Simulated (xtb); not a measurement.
**doublet C2H7GaOS+ at 3 levels**

We compute a comparison of 3 runs (GFN2-xTB, GFN0-xTB, GFN1-xTB) of doublet C2H7GaOS+. 

The calculation is run with xtb 6.7.1.

15 further runs of the same task are left out: 15 set aside as unsound or not needed.

## 1. The system as given

The species is C2H7GaOS+ (12 atoms), meant as a doublet with charge +1. SMILES of the parent species: `C[O][Ga]([CH3])[SH]`. The shape is that of a PBE0-D4/def2-TZVP optimisation. This is one conformer, not always the lowest. That shape belongs to the parent species and isn't relaxed for this state.

Bond lengths: C1–O2 1.402 Å, O2–Ga3 1.787 Å, Ga3–C4 1.954 Å, Ga3–S5 2.195 Å, C1–H6 1.096 Å, C1–H7 1.096 Å, C1–H8 1.099 Å, C4–H9 1.092 Å, C4–H10 1.090 Å, C4–H11 1.092 Å, S5–H12 1.344 Å. Some angles: C1–O2–Ga3 123.2°, O2–Ga3–C4 122.5°, O2–Ga3–S5 111.1°, C4–Ga3–S5 126.3°, O2–C1–H6 110.1°, O2–C1–H7 110.1°, O2–C1–H8 113.5°, Ga3–C4–H9 110.2°, Ga3–C4–H10 110.7°, Ga3–C4–H11 110.2°.

## 2. Energy and forces at GFN2-xTB (run 1)

File mol.coord:

```
$coord
     -3.426829354396     -0.093163497944     -1.466616445322  c
     -2.374251902980     -0.105068772529      0.965083131846  o
      0.952232994199     -0.008692740173      1.542772408144  ga
      3.438167711144      0.128123431250     -1.183724444466  c
      1.765949063463     -0.063494797787      5.610596864014  s
     -4.550838453324     -1.807334065592     -1.764248309951  h
     -4.684631062947      1.537292202383     -1.688470292353  h
     -2.009156815702     -0.002078698737     -2.981798852047  h
      3.151496258038      1.822829819814     -2.324930051127  h
      5.351893357553      0.156280350507     -0.422731734079  h
      3.236155988422     -1.513670625825     -2.416392795559  h
     -0.704867844485     -0.155335487444      6.194522236523  h
$end
```

On the command line:

```console
xtb mol.coord --json --grad -c 1 -u 1 --parallel 1 > xtb.out 2> xtb.err
```

The log of the run:

```text
* xtb version 6.7.1
[...]
          :  # basis functions                  39          :
[...]
          :  # electrons                        29          :
[...]
          :  Hamiltonian                  GFN2-xTB          :
[...]
          :  net charge                          1          :
          :  unpaired electrons                  1          :
[...]
   *** convergence criteria satisfied after 20 iterations ***
[...]
         ::                     SUMMARY                     ::
         :::::::::::::::::::::::::::::::::::::::::::::::::::::
         :: total energy             -15.899914094132 Eh    ::
         :: gradient norm              0.036896166593 Eh/a0 ::
         :: HOMO-LUMO gap              4.385988803576 eV    ::
         ::.................................................::
         :: SCC energy               -16.031754341417 Eh    ::
         :: -> isotropic ES            0.119130870628 Eh    ::
         :: -> anisotropic ES         -0.007413243568 Eh    ::
         :: -> anisotropic XC          0.005092013360 Eh    ::
         :: -> dispersion             -0.005992765159 Eh    ::
         :: repulsion energy           0.131840247285 Eh    ::
         :: add. restraining           0.000000000000 Eh    ::
         :: total charge               1.000000000817 e     ::
         :::::::::::::::::::::::::::::::::::::::::::::::::::::
[...]
        15        1.3445           -0.5976971             -16.2642 (HOMO)
        16                         -0.4365150             -11.8782 (LUMO)
[...]
     #   Z          covCN         q      C6AA      α(0)
     1   6 c        3.698     0.029    20.242     6.435
     2   8 o        1.606    -0.271    18.544     5.812
     3  31 ga       2.565     0.239   212.683    32.705
     4   6 c        3.640    -0.143    23.666     6.996
     5  16 s        1.788     0.105   136.819    19.688
     6   1 h        0.924     0.130     1.532     1.936
     7   1 h        0.924     0.131     1.529     1.934
     8   1 h        0.923     0.104     1.748     2.067
     9   1 h        0.925     0.144     1.430     1.870
    10   1 h        0.925     0.146     1.417     1.861
    11   1 h        0.925     0.144     1.430     1.870
    12   1 h        0.922     0.241     0.913     1.494
[...]
     #   Z sym  total        # sym  WBO       # sym  WBO       # sym  WBO
 ---------------------------------------------------------------------------
     1   6 c    3.869 --     2 o    1.009     8 h    0.917     6 h    0.908
                             7 h    0.908
     2   8 o    2.295 --     3 ga   1.029     1 c    1.009     5 s    0.165
     3  31 ga   3.189 --     2 o    1.029     5 s    0.914     4 c    0.872
     4   6 c    3.820 --    10 h    0.913     9 h    0.903    11 h    0.903
                             3 ga   0.872     5 s    0.145
     5  16 s    2.212 --     3 ga   0.914    12 h    0.877     2 o    0.165
                             4 c    0.145
     6   1 h    0.954 --     1 c    0.908
     7   1 h    0.953 --     1 c    0.908
     8   1 h    0.957 --     1 c    0.917
     9   1 h    0.975 --     4 c    0.903
    10   1 h    0.975 --     4 c    0.913
[...]
molecular dipole:
                 x           y           z       tot (Debye)
 q only:        0.586      -0.006       0.806
   full:        0.496      -0.008       0.759       2.304
molecular quadrupole (traceless):
[...]
          | TOTAL ENERGY              -15.899914094132 Eh   |
          | GRADIENT NORM               0.036896166593 Eh/α |
          | HOMO-LUMO GAP               4.385988803576 eV   |
           -------------------------------------------------
[...]
```

Standard error:

```text
normal termination of xtb
```

Wall time 0.058 s (1 thread of Intel Xeon Platinum 8259CL at 2.50GHz (Skylake/Cascade Lake), shared host).

## 3. Energy and gradient at GFN0-xTB (run 2)

File struc.xyz:

```xyz
12

C     -1.81340    -0.04930    -0.77610
O     -1.25640    -0.05560     0.51070
Ga     0.50390    -0.00460     0.81640
C      1.81940     0.06780    -0.62640
S      0.93450    -0.03360     2.96900
H     -2.40820    -0.95640    -0.93360
H     -2.47900     0.81350    -0.89350
H     -1.06320    -0.00110    -1.57790
H      1.66770     0.96460    -1.23030
H      2.83210     0.08270    -0.22370
H      1.71250    -0.80100    -1.27870
H     -0.37300    -0.08220     3.27800
```

On the command line:

```console
xtb --grad --chrg 1 --uhf 1 --json --gfn 0 -- struc.xyz | tee run.log
```

The log of the run, shortened:

```text
* xtb version 6.7.1
[...]
          :  # basis functions                  46          :
[...]
          :  # electrons                        29          :
[...]
 Zeroth order Hamiltonian       ...        0 min,  0.001 sec ( 12.966%)
[...]
         ::                     SUMMARY                     ::
         :::::::::::::::::::::::::::::::::::::::::::::::::::::
         :: total energy             -14.115321927095 Eh    ::
         :: gradient norm              0.035793479598 Eh/a0 ::
         :: HOMO-LUMO gap              4.461336893447 eV    ::
         ::.................................................::
         :: H0 energy                -15.513714607225 Eh    ::
         :: repulsion energy           0.138734742493 Eh    ::
         :: electrostat energy         1.274801690425 Eh    ::
         :: -> Gsolv                   0.000000000000 Eh    ::
         ::    -> Gsasa                0.000000000000 Eh    ::
         ::    -> Gshift               0.000000000000 Eh    ::
         :: dispersion energy         -0.002744331408 Eh    ::
         :: short-range corr.         -0.012399421380 Eh    ::
         :: add. restraining           0.000000000000 Eh    ::
         :: total charge               1.000000000000 e     ::
         :::::::::::::::::::::::::::::::::::::::::::::::::::::
[...]
        15        1.2494           -0.4140754             -11.2676 (HOMO)
        16                         -0.2501243              -6.8062 (LUMO)
[...]
          | TOTAL ENERGY              -14.115321927095 Eh   |
          | GRADIENT NORM               0.035793479598 Eh/α |
          | HOMO-LUMO GAP               4.461336893447 eV   |
           -------------------------------------------------
[...]
```

Standard error:

```text
normal termination of xtb
```

It took 0.046 s on 1 thread of Intel Xeon Platinum 8259CL at 2.50GHz (Skylake/Cascade Lake), shared host.

## 4. Energy and gradient at GFN1-xTB (run 3)

File .CHRG:

```
1
```

File .UHF:

```
1
```

File geom.xyz:

```xyz
12

C     -1.81340000    -0.04930000    -0.77610000
O     -1.25640000    -0.05560000     0.51070000
Ga     0.50390000    -0.00460000     0.81640000
C      1.81940000     0.06780000    -0.62640000
S      0.93450000    -0.03360000     2.96900000
H     -2.40820000    -0.95640000    -0.93360000
H     -2.47900000     0.81350000    -0.89350000
H     -1.06320000    -0.00110000    -1.57790000
H      1.66770000     0.96460000    -1.23030000
H      2.83210000     0.08270000    -0.22370000
H      1.71250000    -0.80100000    -1.27870000
H     -0.37300000    -0.08220000     3.27800000
```

On the command line:

```console
xtb --grad --gfn1 --json --parallel 1 -- geom.xyz | tee geom.out
```

The log of the run, shortened:

```text
* xtb version 6.7.1
[...]
[WARNING] Please study the warnings concerning your input carefully
-1- prog_main_parseArguments: The use of '--gfn1' is discouraged, please use '--gfn 1' next time
########################################################################
[...]
          :  # basis functions                  46          :
[...]
          :  # electrons                        29          :
[...]
          :  Hamiltonian                  GFN1-xTB          :
[...]
          :  net charge                          1          :
          :  unpaired electrons                  1          :
[...]
   *** convergence criteria satisfied after 18 iterations ***
[...]
         ::                     SUMMARY                     ::
         :::::::::::::::::::::::::::::::::::::::::::::::::::::
         :: total energy             -17.256204669880 Eh    ::
         :: gradient norm              0.036808948708 Eh/a0 ::
         :: HOMO-LUMO gap              6.162145075306 eV    ::
         ::.................................................::
         :: SCC energy               -17.392603331264 Eh    ::
         :: -> electrostatic           0.128672399338 Eh    ::
         :: repulsion energy           0.140227688282 Eh    ::
         :: dispersion energy         -0.003829026898 Eh    ::
         :: halogen bond corr.         0.000000000000 Eh    ::
         :: add. restraining           0.000000000000 Eh    ::
         :: total charge               1.000000000000 e     ::
         :::::::::::::::::::::::::::::::::::::::::::::::::::::
[...]
        15        1.3879           -0.6198952             -16.8682 (HOMO)
        16                         -0.3934406             -10.7061 (LUMO)
[...]
          | TOTAL ENERGY              -17.256204669880 Eh   |
          | GRADIENT NORM               0.036808948708 Eh/α |
          | HOMO-LUMO GAP               6.162145075306 eV   |
           -------------------------------------------------
[...]
```

Standard error:

```text
normal termination of xtb
```

Run time: 0.054 s. Hardware: 1 thread of Intel Xeon Platinum 8259CL at 2.50GHz (Skylake/Cascade Lake), shared host.

## 5. The series

```
run     level  energy (Eh)  HOMO energy (eV)  LUMO energy (eV)  dispersion energy (kJ/mol)  wall time
  1  GFN2-xTB   -15.899914            -16.26            -11.88                      -15.73    0.058 s
  2  GFN0-xTB   -14.115322            -11.27             -6.81                       -7.21    0.046 s
  3  GFN1-xTB   -17.256205            -16.87            -10.71                      -10.05    0.054 s
```

## 6. Results

```
                          quantity          value
               run 3: total energy   -17.25620 Eh
run 3: HOMO energy (partly filled)      -16.87 eV
                run 3: LUMO energy      -10.71 eV
          run 3: dispersion energy  -10.05 kJ/mol
   run 3: largest force on an atom     1.108 eV/Å
```

Force-field and semi-empirical energies have zeros of their own, so their totals don't compare. All runs together took 0.16 s, the longest 0.058 s.
